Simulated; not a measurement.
# SnH2: which structure is lowest

Aim: relax 2 candidate structures of SnH2 by the same steps and rank them by energy.

Program: an electronic-structure code. Level of theory: DFT PBE, scalar-relativistic, plane waves, PAW. These are calculated values, not measurements.

### 1 The starting structure

It takes space group P6_3/mmc (No. 194, hexagonal). The conventional cell has a = 3.839 Å, b = 3.839 Å, c = 6.171 Å, α = 90.00°, β = 90.00°, γ = 120.00°. Around Sn (site symmetry -6m2) lie 12 H at 2.54 to 2.89 Å. Around H (site symmetry 3m) lie 4 H at 2.30 to 2.47 Å and 6 Sn at 2.54 to 2.89 Å.

As a file:

```xyz
6
Lattice="3.8385 0.0000 0.0000 -1.9193 3.3242 0.0000 0.0000 0.0000 6.1710" Properties=species:S:1:pos:R:3 pbc="T T T"
Sn    0.0000    0.0000    1.5427
Sn    0.0000    0.0000    4.6282
H     0.0000    2.2162    2.7769
H     1.9193    1.1081    5.8624
H     0.0000    2.2162    0.3085
H     1.9193    1.1081    3.3940
```

This is candidate A: MgGa2 type (P6_3/mmc, No. 194).

### 2 A first look at the start (candidate A)

File input.yaml:

```yaml
crystal:
  lattice:
    - [3.8385121497, 0.0, 0.0]
    - [-1.9192560749, 3.3242490344, 0.0]
    - [0.0, 0.0, 6.1709618611]
  atoms:
    - { symbol: Sn, position: [0.0, 0.0, 0.25] }
    - { symbol: Sn, position: [0.0, 0.0, 0.75] }
    - { symbol: H, position: [0.3333333333, 0.6666666667, 0.45] }
    - { symbol: H, position: [0.6666666667, 0.3333333333, 0.95] }
    - { symbol: H, position: [0.3333333333, 0.6666666667, 0.05] }
    - { symbol: H, position: [0.6666666667, 0.3333333333, 0.55] }
basis:
  ecutwfc: 420
kpoints:
  mp_grid: { grid: [6, 6, 4] }
hamiltonian:
  xc: pbe
scf:
  occupations: { method: gaussian, width: 0.1 }
  lower_state_search: "off"
output:
  forces: true
  stress: true
  eigenvalues: true
```

Launch:

```sh
dft run input.yaml --threads 1 --pin off --max-ram 2560MiB --backend cpu --events-out ev --progress --plain --runs-dir out
```

The log of the run, cut to the lines that bear on the results:

```text
[...]
SCF converged after 6 iterations
Free energy (F): -12106.981012 eV
[...]
E sigma→0 (E₀):  -12106.976038 eV
Entropy (-TS):   -0.009948 eV (-1.658 meV/atom)
Fermi energy:    7.126491 eV
[...]
--- Forces (eV/Å), atoms counted from 1 ---
  atom   1  Sn     0.00000000     0.00000000    -0.00000000
  atom   2  Sn     0.00000000    -0.00000000     0.00000000
  atom   3  H      0.00000000    -0.00000000    -0.25950589
  atom   4  H     -0.00000000     0.00000000    -0.25950589
  atom   5  H      0.00000000    -0.00000000     0.25950589
  atom   6  H     -0.00000000     0.00000000     0.25950589
[...]
--- Stress (GPa, compression-positive) ---
       -8.023644      -0.000000      -0.000000
       -0.000000      -8.023644      -0.000000
       -0.000000      -0.000000       0.143342
  P = ⅓ Tr σ = -5.3013 GPa (-53.013 kbar)
--- Band table (eV; the first three rows and the last of 21) ---
  k-point 0: bands = ["-14.6725", "-14.5165", "-14.5165", "-14.5050", "-14.5050", "-14.4920", "-14.4920", "-14.4125", "-14.4125", "-14.3637", "-3.4477", "0.4262", "0.8093", "8.0274", "8.1029", "8.6478", "9.9292", "9.9292", "10.7581", "12.6134", "12.6134", "13.6580"]
[...]
```

It took 1 s on 1 thread of Intel Xeon 6975P-C (Granite Rapids), shared host; peak memory 0.38 GiB.

From the probe: pressure -5.3 GPa, largest force 0.26 eV/Å, gap on this mesh none (metal). Stress or forces are large, so a loose relaxation on a coarse mesh comes first.

### 3 Coarse relaxation (candidate A)

Changes to input.yaml since step 2:

```diff
@@ -25 +25,6 @@
   eigenvalues: true
+relax:
+  adjacent_minimum: "off"
+  f_tol: 0.04
+  max_steps: 70
+  cell: { stress_tol: 0.4 }
```

Launch:

```sh
dft run input.yaml --threads 1 --pin off --max-ram 2560MiB --backend cpu --events-out ev --progress --plain --runs-dir out
```

The log of the run:

```text
Warning: RAYON_NUM_THREADS=1 ignored (pool sized by the plan → 1); use --threads N
Engine: dft, x86_64-unknown-linux-gnu
Pseudopotentials: kind: paw
Pseudopotential: Sn, paw, valence charge 14, recommended cutoff 420 eV (normal), Sn.paw
Pseudopotential: H, paw, valence charge 1, recommended cutoff 420 eV (normal), H.paw
Functional definition: PBE
  parameter kappa = 0.804
  parameter beta = 0.06672455060314922
  exchange = pbe_x(kappa = kappa, mu = beta*pi^2/3)
  correlation = pbe_c(beta = beta)
Crystal: 6 atoms, lattice volume = 78.743 Å³
Basis set: ecut = 420 eV, 1545 PW (Γ), exchange–correlation on 54×54×90 points (8 copies of the dense FFT grid, shifted against one another)
Bands: 22, of which v1, the nominal top of the filled ones, is band 16 counted from 1 (15 counted from 0)
Symmetry: 24 space group operations
Space group: P63/mmc (ITA 194), of the structure as read, at distance tolerance 4.3e-5 Å
k-points: 21 of 144
Non-local potential: Sn, projectors of the file, l = 0: 2, l = 1: 2, l = 2: 2, l = 3: 2
Non-local potential: H, projectors of the file, l = 0: 2, l = 1: 1
PAW form: soft (Blöchl's): semilocal exchange-correlation on the pseudo side does not see the compensation charge
PAW one-centre angular grid: Sn, 590 points (default); XC on 64 Gauss nodes
PAW one-centre angular grid: H, 110 points (default); XC on 64 Gauss nodes
Initial density: superposition of atomic densities (neutral atoms: chi_scale 0, normalization atom), corrected by the library's trained network
Initial wavefunctions: pseudopotential atomic-orbital guess
Functional: x = pbe(κ = 0.804, μ = 0.2195149727645171), c = pbe(β = 0.06672455060314922)
SCF iter   1: F=—  HF=-12106.984924 eV  |F-HF|=—  |Δ(HF+E_count)|=         —  Δρ=3.57e-3  dr2=1.21e-2  ethr=1.77e-3  ⟨swp⟩=5.8  Hψ=2226  notcnv=0
preconditioner: auto → Resta (q_TF=auto, 2.348 Å⁻¹)  ε∞=2.7  [insulator: Δε(μ)=0.139 eV  Ē_g=18.355 eV  σ=0.100 eV  W_gap=0.58  n_scr=22 (ndim 8)  ℏωp=23.7 eV  f_vac=0.000  D(μ)=1.83/eV (n_scr^D=10)  ε∞_Penn≈2.7]
SCF iter   2: F=—  HF=-12106.981020 eV  |F-HF|=—  |Δ(HF+E_count)|=   3.90e-3  Δρ=1.15e-3  dr2=1.08e-3  ethr=3.78e-5  ⟨swp⟩=1.3  Hψ=638  notcnv=0
SCF iter   3: F=—  HF=-12106.980978 eV  |F-HF|=—  |Δ(HF+E_count)|=   4.19e-5  Δρ=2.50e-4  dr2=4.13e-5  ethr=3.37e-6  ⟨swp⟩=2.9  Hψ=747  notcnv=0
SCF iter   4: F=—  HF=-12106.981008 eV  |F-HF|=—  |Δ(HF+E_count)|=   2.98e-5  Δρ=9.77e-5  dr2=5.48e-6  ethr=1.29e-7  ⟨swp⟩=2.0  Hψ=504  notcnv=0
iter 5 did not close the SCF: its close was put off for the readings that it lacked (scf_convergence_deferred on its scf_iter line)
SCF iter   5: F=-12106.981012 eV  HF=-12106.981012 eV  |F-HF|=3.52e-8  |Δ(HF+E_count)|=   4.27e-6  Δρ=7.83e-6  dr2=4.42e-8  ethr=1.71e-8  ⟨swp⟩=2.0  Hψ=544  notcnv=0
SCF iter   6: F=-12106.981012 eV  HF=-12106.981012 eV  |F-HF|=6.15e-10  |Δ(HF+E_count)|=   4.52e-8  Δρ=1.65e-6  dr2=1.87e-9  ethr=1.38e-10  ⟨swp⟩=5.9  Hψ=2041  notcnv=0
SCF 1 converged in 6 iterations: F = -12106.981012 eV  dr2 = 1.87e-9
relax step   1: F+E_penalty+E_count = -12106.98101184 eV  Δ(F+E_penalty+E_count) = +0.000e0 eV  max|allowed force component| = 2.595e-1 eV/Å  Δτ_max = 0.0000 Å  P = -5.301 GPa  Ω = 78.743 Å³  (6 SCF iters, dr2 threshold 1.00e-7 eV, accepted)
Crystal: 6 atoms, lattice volume = 71.687 Å³
Basis set: ecut = 420 eV, 1353 PW (Γ), exchange–correlation on 54×54×90 points (8 copies of the dense FFT grid, shifted against one another)
Initial density: handed on by an earlier stage of this run
Initial wavefunctions: those handed on with the density
iter 1 solved again at ethr=1.77e-4 eV; its pass at ethr=3.10e-3 eV (dr2=5.67e-2 eV) is discarded
SCF iter   1: F=—  HF=-12107.370194 eV  |F-HF|=—  |Δ(HF+E_count)|=         —  Δρ=8.20e-3  dr2=5.82e-2  ethr=1.77e-4  ⟨swp⟩=1.0  Hψ=2658  notcnv=0
preconditioner: auto → Kerker (q_TF=auto, 2.385 Å⁻¹)  [metal: Δε(μ)=0.079 eV  Ē_g=18.625 eV  σ=0.100 eV  W_gap=0.43  n_scr=22 (ndim 8)  ℏωp=24.8 eV  f_vac=0.000  D(μ)=2.10/eV (n_scr^D=22)]
SCF iter   2: F=—  HF=-12107.358309 eV  |F-HF|=—  |Δ(HF+E_count)|=   1.19e-2  Δρ=4.34e-3  dr2=1.83e-2  ethr=1.77e-4  ⟨swp⟩=1.0  Hψ=463  notcnv=0
SCF iter   3: F=—  HF=-12107.353258 eV  |F-HF|=—  |Δ(HF+E_count)|=   5.05e-3  Δρ=8.93e-4  dr2=7.24e-4  ethr=5.73e-5  ⟨swp⟩=1.9  Hψ=522  notcnv=0
SCF iter   4: F=—  HF=-12107.353183 eV  |F-HF|=—  |Δ(HF+E_count)|=   7.45e-5  Δρ=2.48e-4  dr2=5.72e-5  ethr=2.26e-6  ⟨swp⟩=2.4  Hψ=706  notcnv=0
SCF iter   5: F=—  HF=-12107.353172 eV  |F-HF|=—  |Δ(HF+E_count)|=   1.13e-5  Δρ=8.91e-5  dr2=5.42e-6  ethr=1.79e-7  ⟨swp⟩=2.0  Hψ=768  notcnv=0
SCF iter   6: F=-12107.353173 eV  HF=-12107.353173 eV  |F-HF|=1.02e-7  |Δ(HF+E_count)|=   1.13e-6  Δρ=2.06e-5  dr2=3.15e-7  ethr=1.87e-9  ⟨swp⟩=6.9  Hψ=2048  notcnv=0
SCF 2 converged in 6 iterations: F = -12107.353173 eV  dr2 = 3.15e-7
relax step   2: F+E_penalty+E_count = -12107.35317311 eV  Δ(F+E_penalty+E_count) = -3.722e-1 eV  max|allowed force component| = 2.235e-1 eV/Å  Δτ_max = 0.0659 Å  P = -1.650 GPa  Ω = 71.687 Å³  energy of the carried Pulay correction = +4.700e-3 eV  (6 SCF iters, dr2 threshold 6.00e-7 eV, accepted)
Crystal: 6 atoms, lattice volume = 68.424 Å³
Basis set: ecut = 420 eV, 1323 PW (Γ), exchange–correlation on 54×54×90 points (8 copies of the dense FFT grid, shifted against one another)
iter 1 solved again at ethr=2.46e-4 eV; its pass at ethr=3.10e-3 eV (dr2=7.88e-2 eV) is discarded
SCF iter   1: F=—  HF=-12107.784880 eV  |F-HF|=—  |Δ(HF+E_count)|=         —  Δρ=9.89e-3  dr2=7.92e-2  ethr=2.46e-4  ⟨swp⟩=1.0  Hψ=2938  notcnv=0
preconditioner: auto → Resta (q_TF=auto, 2.404 Å⁻¹)  ε∞=2.8  [insulator: Δε(μ)=0.175 eV  Ē_g=18.932 eV  σ=0.100 eV  W_gap=0.63  n_scr=22 (ndim 8)  ℏωp=25.4 eV  f_vac=0.000  D(μ)=0.86/eV (n_scr^D=2)  ε∞_Penn≈2.8]
SCF iter   2: F=—  HF=-12107.766608 eV  |F-HF|=—  |Δ(HF+E_count)|=   1.83e-2  Δρ=5.01e-3  dr2=2.12e-2  ethr=2.46e-4  ⟨swp⟩=1.0  Hψ=463  notcnv=0
SCF iter   3: F=—  HF=-12107.761175 eV  |F-HF|=—  |Δ(HF+E_count)|=   5.43e-3  Δρ=4.95e-4  dr2=1.41e-4  ethr=6.63e-5  ⟨swp⟩=2.0  Hψ=583  notcnv=0
SCF iter   4: F=—  HF=-12107.761218 eV  |F-HF|=—  |Δ(HF+E_count)|=   4.27e-5  Δρ=1.47e-4  dr2=1.17e-5  ethr=4.40e-7  ⟨swp⟩=2.0  Hψ=785  notcnv=0
SCF iter   5: F=—  HF=-12107.761223 eV  |F-HF|=—  |Δ(HF+E_count)|=   5.20e-6  Δρ=4.01e-5  dr2=7.27e-7  ethr=3.65e-8  ⟨swp⟩=2.3  Hψ=776  notcnv=0
SCF iter   6: F=-12107.761224 eV  HF=-12107.761224 eV  |F-HF|=9.42e-10  |Δ(HF+E_count)|=   5.14e-7  Δρ=3.41e-6  dr2=6.79e-9  ethr=1.87e-9  ⟨swp⟩=5.8  Hψ=1936  notcnv=0
SCF 3 converged in 6 iterations: F = -12107.761224 eV  dr2 = 6.79e-9
relax step   3: F+E_penalty+E_count = -12107.76122352 eV  Δ(F+E_penalty+E_count) = -4.081e-1 eV  max|allowed force component| = 1.406e-1 eV/Å  Δτ_max = 0.0977 Å  P = +0.329 GPa  Ω = 68.424 Å³  energy of the carried Pulay correction = +7.027e-3 eV  (6 SCF iters, dr2 threshold 6.00e-7 eV, accepted)
[... from here on, the SCF cycles and remarks between the steps are left out ...]
relax step   4: F+E_penalty+E_count = -12108.07271951 eV  Δ(F+E_penalty+E_count) = -3.115e-1 eV  max|allowed force component| = 1.451e-1 eV/Å  Δτ_max = 0.0486 Å  P = +1.483 GPa  Ω = 67.687 Å³  energy of the carried Pulay correction = +7.567e-3 eV  (5 SCF iters, dr2 threshold 6.00e-7 eV, accepted)
relax step   5: F+E_penalty+E_count = -12108.25512316 eV  Δ(F+E_penalty+E_count) = -1.824e-1 eV  max|allowed force component| = 4.338e-2 eV/Å  Δτ_max = 0.0561 Å  P = +2.390 GPa  Ω = 68.531 Å³  energy of the carried Pulay correction = +6.949e-3 eV  (5 SCF iters, dr2 threshold 6.00e-7 eV, accepted)
relax step   6: F+E_penalty+E_count = -12108.34097078 eV  Δ(F+E_penalty+E_count) = -8.585e-2 eV  max|allowed force component| = 9.531e-2 eV/Å  Δτ_max = 0.0244 Å  P = +0.779 GPa  Ω = 71.544 Å³  energy of the carried Pulay correction = +4.800e-3 eV  (5 SCF iters, dr2 threshold 6.00e-7 eV, accepted)
relax step   7: F+E_penalty+E_count = -12108.36319845 eV  Δ(F+E_penalty+E_count) = -2.223e-2 eV  max|allowed force component| = 5.498e-3 eV/Å  Δτ_max = 0.0377 Å  P = -0.155 GPa  Ω = 73.909 Å³  energy of the carried Pulay correction = +3.173e-3 eV  (5 SCF iters, dr2 threshold 6.00e-7 eV, accepted)
relax step   8: F+E_penalty+E_count = -12108.36679707 eV  Δ(F+E_penalty+E_count) = -3.599e-3 eV  max|allowed force component| = 2.473e-2 eV/Å  Δτ_max = 0.0108 Å  P = +0.381 GPa  Ω = 74.202 Å³  energy of the carried Pulay correction = +2.975e-3 eV  (5 SCF iters, dr2 threshold 6.00e-7 eV, accepted)
relax step   9: F+E_penalty+E_count = -12108.36898693 eV  Δ(F+E_penalty+E_count) = -2.190e-3 eV  max|allowed force component| = 1.451e-3 eV/Å  Δτ_max = 0.0016 Å  P = +0.002 GPa  Ω = 74.500 Å³  energy of the carried Pulay correction = +2.774e-3 eV  (3 SCF iters, dr2 threshold 6.00e-7 eV, accepted)
relax step  10: F+E_penalty+E_count = -12108.40955729 eV  Δ(F+E_penalty+E_count) = -4.057e-2 eV  max|allowed force component| = 7.393e-4 eV/Å  Δτ_max = 0.0000 Å  P = +0.609 GPa  Ω = 74.500 Å³  stress off target by 1.79e0 GPa  SCF on the basis re-selected at this cell (its energy is not comparable with the rows above)  (5 SCF iters)
relax step  11: F+E_penalty+E_count = -12108.42344246 eV  Δ(F+E_penalty+E_count) = -1.389e-2 eV  max|allowed force component| = 1.435e-2 eV/Å  Δτ_max = 0.0188 Å  P = +0.252 GPa  Ω = 76.401 Å³  energy of the carried Pulay correction = -1.788e-3 eV  (6 SCF iters, dr2 threshold 6.00e-7 eV, accepted)
relax step  12: F+E_penalty+E_count = -12108.42929573 eV  Δ(F+E_penalty+E_count) = -5.853e-3 eV  max|allowed force component| = 1.635e-3 eV/Å  Δτ_max = 0.0284 Å  P = +0.048 GPa  Ω = 78.763 Å³  energy of the carried Pulay correction = -3.956e-3 eV  (6 SCF iters, dr2 threshold 6.00e-7 eV, accepted)
Basis set: ecut = 420 eV, 1563 PW (Γ), exchange–correlation on 48×48×120 points (8 copies of the dense FFT grid, shifted against one another)
iter 1 solved again at ethr=4.47e-7 eV; its pass at ethr=3.10e-3 eV (dr2=1.43e-4 eV) is discarded
SCF iter   1: F=—  HF=-12108.433554 eV  |F-HF|=—  |Δ(HF+E_count)|=         —  Δρ=2.70e-4  dr2=4.18e-6  ethr=4.47e-7  ⟨swp⟩=2.7  Hψ=3280  notcnv=0
preconditioner: auto → Resta (q_TF=auto, 2.348 Å⁻¹)  ε∞=2.5  [insulator: Δε(μ)=0.236 eV  Ē_g=19.032 eV  σ=0.100 eV  W_gap=0.82  n_scr=24 (ndim 8)  ℏωp=23.7 eV  f_vac=0.000  D(μ)=1.32/eV (n_scr^D=4)  ε∞_Penn≈2.5]
SCF iter   2: F=—  HF=-12108.433872 eV  |F-HF|=—  |Δ(HF+E_count)|=   3.17e-4  Δρ=1.39e-4  dr2=1.10e-6  ethr=1.31e-8  ⟨swp⟩=2.2  Hψ=632  notcnv=0
SCF iter   3: F=—  HF=-12108.433980 eV  |F-HF|=—  |Δ(HF+E_count)|=   1.08e-4  Δρ=7.98e-6  dr2=5.68e-9  ethr=3.43e-9  ⟨swp⟩=2.0  Hψ=587  notcnv=0
iter 4 did not close the SCF: its close was put off for the readings that it lacked (scf_convergence_deferred on its scf_iter line)
SCF iter   4: F=-12108.433980 eV  HF=-12108.433980 eV  |F-HF|=6.38e-9  |Δ(HF+E_count)|=   1.82e-7  Δρ=1.28e-6  dr2=6.04e-10  ethr=1.78e-11  ⟨swp⟩=2.0  Hψ=796  notcnv=0
iter 5 did not close the SCF: its close was put off for the readings that it lacked (scf_convergence_deferred on its scf_iter line)
SCF iter   5: F=-12108.433980 eV  HF=-12108.433980 eV  |F-HF|=3.09e-11  |Δ(HF+E_count)|=   6.51e-9  Δρ=1.22e-7  dr2=1.27e-11  ethr=1.89e-12  ⟨swp⟩=2.0  Hψ=586  notcnv=0
SCF iter   6: F=-12108.433980 eV  HF=-12108.433980 eV  |F-HF|=3.64e-12  |Δ(HF+E_count)|=  2.18e-11  Δρ=5.76e-8  dr2=2.17e-12  ethr=1.00e-12  ⟨swp⟩=1.8  Hψ=1073  notcnv=0
SCF 13 converged in 6 iterations: F = -12108.433980 eV  dr2 = 2.17e-12
relax step  13: F+E_penalty+E_count = -12108.43398015 eV  Δ(F+E_penalty+E_count) = -4.684e-3 eV  max|allowed force component| = 1.040e-3 eV/Å  Δτ_max = 0.0000 Å  P = +0.071 GPa  Ω = 78.763 Å³  stress off target by 2.11e-1 GPa  SCF on the basis re-selected at this cell (its energy is not comparable with the rows above)  (6 SCF iters)
basis re-selected at this cell: Δ(F+E_penalty+E_count) = -4.684e-3 eV, ΔP = +0.023 GPa vs the last step (what re-selecting the basis moved, of the pressure what is left beyond the Pulay correction that the steps carried, after the strain that the cell walked since its last selection, with what the two solves' SCF thresholds leave and, on support functions, any second-order correction that the steps lacked; it is no measure of the basis error at this ecutwfc). The dense FFT grid was sized anew with the basis: this SCF ran on 24×24×60 points, the steps before it on 24×24×54, so part of this shift can come from that change (see relax.cell in the input reference). This SCF's stress stands 2.11e-1 GPa from its target on what of the cell is left free (relax.cell.stress_tol is 4.00e-1 GPa) and its largest allowed force component is 1.04e-3 eV/Å (relax.f_tol is 4.00e-2 eV/Å): within both
SCF converged after 6 iterations
Free energy (F): -12108.433980 eV
Harris-Foulkes:  -12108.433980 eV  (|F-HF|=3.64e-12)
Internal energy: -12108.427383 eV  (E = F + TS)
E sigma→0 (E₀):  -12108.430682 eV
Entropy (-TS):   -0.006597 eV (-1.099 meV/atom)
Fermi energy:    7.195731 eV
--- Per-component energies (eV) ---
  E_band       = -259.340431
  E_kinetic    = 422.230456
  E_local      = -2189.686941  (includes V_loc(G=0)·N_el)
  E_nonlocal   = -59.860709
  E_hartree    = 1256.437044
  E_xc         = -799.841294
  E_vxc        = -236.669318  (∫ρ·V_xc dr)
  E_paw        = -8271.764791  (= ΣΔE_a)
  E_vpaw       = -708.223889  (= ΣTr[D̂ρ^β])
  E_aug_tail   = -0.004184  (compensation charges beyond the density's cutoff)
  E_ewald      = -2465.936965
  E_smearing   = -0.006597  (= −TS)
  E_closure    = -0.000000  (closes the sum)
  Σ components = -12108.433980   (vs F -12108.433980, Δ=0.00e0)
--- Forces (eV/Å), atoms counted from 1 ---
  atom   1  Sn     0.00000000    -0.00000000    -0.00000000
  atom   2  Sn     0.00000000     0.00000000     0.00000000
  atom   3  H      0.00000000     0.00000000     0.00103974
  atom   4  H     -0.00000000    -0.00000000     0.00103974
  atom   5  H      0.00000000     0.00000000    -0.00103974
  atom   6  H      0.00000000    -0.00000000    -0.00103974
  max |Σ_I F_I| component: 7.43e-17 eV/Å
--- Stress (GPa, compression-positive) ---
        0.001547      -0.000000       0.000000
       -0.000000       0.001547      -0.000000
        0.000000      -0.000000       0.210552
  P = ⅓ Tr σ = 0.0712 GPa (0.712 kbar)
--- Band table (eV; the first three rows and the last of 21) ---
  k-point 0: bands = ["-14.5048", "-14.4875", "-14.4643", "-14.4643", "-14.4637", "-14.4637", "-14.3720", "-14.3720", "-14.3679", "-14.3679", "-4.0551", "-3.2217", "0.7896", "3.8363", "8.5622", "10.5708", "12.9989", "13.8059", "13.8059", "14.3775", "14.3775", "14.6960"]
  k-point 1: bands = ["-14.5022", "-14.4900", "-14.4642", "-14.4642", "-14.4638", "-14.4638", "-14.3714", "-14.3714", "-14.3685", "-14.3685", "-3.9605", "-3.3829", "1.1763", "3.2480", "9.1410", "10.4674", "13.2310", "13.8802", "13.8802", "14.2828", "14.2828", "14.6194"]
  k-point 2: bands = ["-14.4961", "-14.4961", "-14.4640", "-14.4640", "-14.4640", "-14.4640", "-14.3700", "-14.3700", "-14.3700", "-14.3700", "-3.7025", "-3.7025", "2.1310", "2.1310", "10.0289", "10.0289", "14.0390", "14.0390", "14.0714", "14.0714", "14.0714", "14.0714"]
  k-point 20: bands = ["-14.4398", "-14.4398", "-14.4240", "-14.4240", "-14.4088", "-14.4088", "-14.3882", "-14.3882", "-14.3869", "-14.3869", "1.4485", "1.4485", "2.0466", "2.0466", "4.6907", "4.6907", "6.1210", "6.1210", "8.8465", "8.8465", "11.9302", "11.9302"]
--- Relaxed structure (11 steps of the walk, 11 accepted, 2 SCFs on fresh bases) ---
  F+E_penalty+E_count = -12108.43398015 eV   max|allowed force component| = 1.040e-3 eV/Å   (the final SCF, on the basis selected at the relaxed cell)
  cell:  # Å, volume = 78.7627 Å³
    - [3.3387207154004677, 2.5108807788049135e-11, 6.439177478958347e-33]
    - [-1.6693603577219787, 2.8914169556656053, -3.916650149053587e-33]
    - [8.133640773650913e-33, -1.2939883048990088e-33, 8.158867721459332]
  atoms:
    - { symbol: Sn, position: [-6.287135189434303e-33, 1.1120453053005756e-33, 0.25] }
    - { symbol: Sn, position: [5.8259227256700966e-33, -8.191476995733168e-34, 0.75] }
    - { symbol: H, position: [0.33333333333333337, 0.6666666666666666, 0.38678414352059876] }
    - { symbol: H, position: [0.6666666666666667, 0.33333333333333337, 0.8867841435205986] }
    - { symbol: H, position: [0.33333333333333337, 0.6666666666666666, 0.11321585647940131] }
    - { symbol: H, position: [0.6666666666666667, 0.33333333333333337, 0.6132158564794014] }
```

It took 15 s on 1 thread of Intel Xeon 6975P-C (Granite Rapids), shared host; peak memory 0.4 GiB.

The steps of the relaxation:

```
step  E - E(step 1) (eV/cell)  largest force component (eV/Å)  pressure (GPa)  volume (Å³)
   1                   0.0000                          0.2595           -5.30        78.74
   2                  -0.3722                          0.2235           -1.65        71.69
   3                  -0.7802                          0.1406            0.33        68.42
   4                  -1.0917                          0.1451            1.48        67.69
   5                  -1.2741                          0.0434            2.39        68.53
   6                  -1.3600                          0.0953            0.78        71.54
   7                  -1.3822                          0.0055           -0.16        73.91
   8                  -1.3858                          0.0247            0.38        74.20
   9                  -1.3880                          0.0015            0.00        74.50
  10                  -1.4285                          0.0007            0.61        74.50
  11                  -1.4424                          0.0144            0.25        76.40
  12                  -1.4483                          0.0016            0.05        78.76
  13                  -1.4530                          0.0010            0.07        78.76
```

Step 1 is the start. Steps 10, 13 each repeat the geometry before them on a plane-wave basis chosen anew, so the energy can jump there without any move.

|  | before | after | change |
| --- | --- | --- | --- |
| a (Å) | 3.839 | 3.339 | -13.0 % |
| b (Å) | 3.839 | 3.339 | -13.0 % |
| c (Å) | 6.171 | 8.159 | +32.2 % |
| volume (Å³/atom) | 13.12 | 13.13 | 0.0 % |
| shortest distance (Å) | 2.300 | 2.227 | -3.2 % |
| space group (0.01 Å) | P6_3/mmc | P6_3/mmc | same |

Forces and stress were held to the start's 24 operations: a distortion of lower symmetry was not tested.

(Part 1 of 4 ends here.)
